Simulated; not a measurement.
# CAM-B3LYP/def2-TZVPPD run of H2Se (hydrogen selenide)

Aim: the electronic atomisation energy of H2Se (hydrogen selenide) at CAM-B3LYP/def2-TZVPPD, from 3 runs. 

The calculation is run with an electronic-structure code.

30 further runs of the same task are left out: 2 that didn't finish, 28 set aside as unsound or not needed.

## 1. Starting point

The species is H2Se (3 atoms), meant as a singlet with charge 0. SMILES: `[SeH2]`. The shape is that of a PBE0-D4/def2-TZVP optimisation.

Bond lengths: Se1–H2 1.467 Å, Se1–H3 1.467 Å. Angles: H2–Se1–H3 91.2°.

## 2. The energy at CAM-B3LYP/def2-TZVPPD

Contents of input.yaml:

```yaml
basis:
  gaussian: {orbitals: def2-TZVPPD.json}
crystal:
  periodic: [false, false, false]
  atoms:
    - {symbol: Se, position_ang: [0.560660, -0.274700, 0.280190]}
    - {symbol: H, position_ang: [0.045430, 1.091880, 0.143880]}
    - {symbol: H, position_ang: [-0.606090, -0.817190, -0.424060]}
output: {orbitals: {seedname: orbitals}}
magnetization: {spin_polarized: false}
hamiltonian: {xc: {name: CAM-B3LYP}}
accuracy: high
```

The basis set def2-TZVPPD is read from a file made from the Basis Set Exchange's data (not shown).

On the command line:

```sh
dft run input.yaml --threads 1 --pin off --max-ram 3480MiB --events-out events.jsonl --progress --plain --runs-dir runs
```

Standard output:

```text
Warning: RAYON_NUM_THREADS=1 ignored (pool sized by the plan → 1); use --threads N
Functional definition: CAM-B3LYP
  name "CAM-B3LYP"
  parameter alpha = 0.19
  parameter beta = 0.46
  parameter omega = 0.33/bohr
  parameter ac = 0.81
  exchange = (1 - alpha - beta)*b88_x + beta*b88_x_sr(omega) + alpha*exact_x + beta*exact_x_lr(omega)
  correlation = (1 - ac)*vwn5_c + ac*lyp_c
1315 factors; integrals over basis functions are off by at most 4.3e-9 eV
307 factors; integrals over basis functions are off by at most 2.0e-9 eV
mean field evaluation 1: about -65385.2947 eV, gradient 8.8e0 eV
mean field evaluation 2: about -65385.4514 eV, gradient 3.7e0 eV
mean field evaluation 4: about -65385.4902 eV, gradient 1.2e0 eV
mean field evaluation 8: about -65385.5233 eV, gradient 2.6e-2 eV
mean field evaluation 16: about -65385.5233 eV, gradient 1.3e-6 eV
mean field -65385.52331879 eV, -2402.8736620661 hartree, gradient 1.2e-8 eV, S^2 0.000000; 0 other end points of the search recorded, 0 dependent functions left out
reference -65385.52333472 eV, -2402.8736626515 hartree; 18, 18 occupied and 73, 73 virtual orbitals, 1315 factors
Total energy: -65385.52333472 eV, -2402.8736626515 hartree
```

Run time: 4.8 s. Hardware: 1 thread of Arm Neoverse V1, shared host; peak memory 0.23 GiB.

## 3. The H atom

Contents of in.yaml:

```yaml
crystal:
  periodic: [false, false, false]
  atoms:
    - {symbol: H, position_ang: [0.000000, 0.000000, 0.000000]}
basis:
  gaussian:
    orbitals: def2-TZVPPD.json
magnetization:
  spin_polarized: true
  initial_magnetization: 1
hamiltonian:
  xc: {name: CAM-B3LYP}
accuracy: high
```

The basis set def2-TZVPPD is read from a file made from the Basis Set Exchange's data (not shown).

On the command line:

```sh
dft run in.yaml --threads 1 --pin off --max-ram 3480MiB --events-out events.jsonl --progress --plain --runs-dir runs
```

Standard output, shortened:

```text
Warning: RAYON_NUM_THREADS=1 ignored (pool sized by the plan → 1); use --threads N
[... 8 set-up lines as earlier in the session ...]
117 factors; integrals over basis functions are off by at most 2.6e-9 eV
61 factors; integrals over basis functions are off by at most 2.6e-9 eV
mean field evaluation 1: about -13.5650 eV, gradient 7.4e-1 eV
mean field evaluation 2: about -13.5650 eV, gradient 7.4e-1 eV
mean field evaluation 4: about -13.5733 eV, gradient 6.6e-3 eV
mean field evaluation 8: about -13.5733 eV, gradient 7.9e-8 eV
mean field -13.57332536 eV, -0.4988105065 hartree, gradient 7.4e-8 eV, S^2 0.750000; 0 other end points of the search recorded, 0 dependent functions left out
reference -13.57333610 eV, -0.4988109014 hartree; 1, 0 occupied and 16, 17 virtual orbitals, 117 factors
Total energy: -13.57333610 eV, -0.4988109014 hartree
```

Wall time 0.24 s (1 thread of Arm Neoverse V1, shared host).

## 4. The Se atom, same level

Contents of molecule.yaml:

```yaml
crystal:
  periodic: [false, false, false]
  atoms:
    - {symbol: Se, position_ang: [0.000000, 0.000000, 0.000000]}
basis:
  gaussian: {orbitals: def2-TZVPPD.json}
magnetization: {spin_polarized: true, initial_magnetization: 2}
hamiltonian: {xc: {name: CAM-B3LYP}}
accuracy: high
```

The basis set def2-TZVPPD is read from a file made from the Basis Set Exchange's data (not shown).

Run the same way, it converges to -2401.61589 Eh (log not shown).

## 5. Summary of results

At CAM-B3LYP/def2-TZVPPD:

```
                     quantity           value
       molecule: total energy  -2402.87366 Eh
        molecule: HOMO energy        -8.47 eV
        molecule: LUMO energy         0.47 eV
      molecule: HOMO–LUMO gap         8.94 eV
         H atom: total energy     -0.49881 Eh
                 H atom: ⟨S²⟩           0.750
        Se atom: total energy  -2401.61589 Eh
                Se atom: ⟨S²⟩           2.003
electronic atomisation energy        7.079 eV
```

In words: Taking the molecule apart into free atoms costs 7.08 eV (683 kJ/mol), before zero-point energy and without spin-orbit coupling.
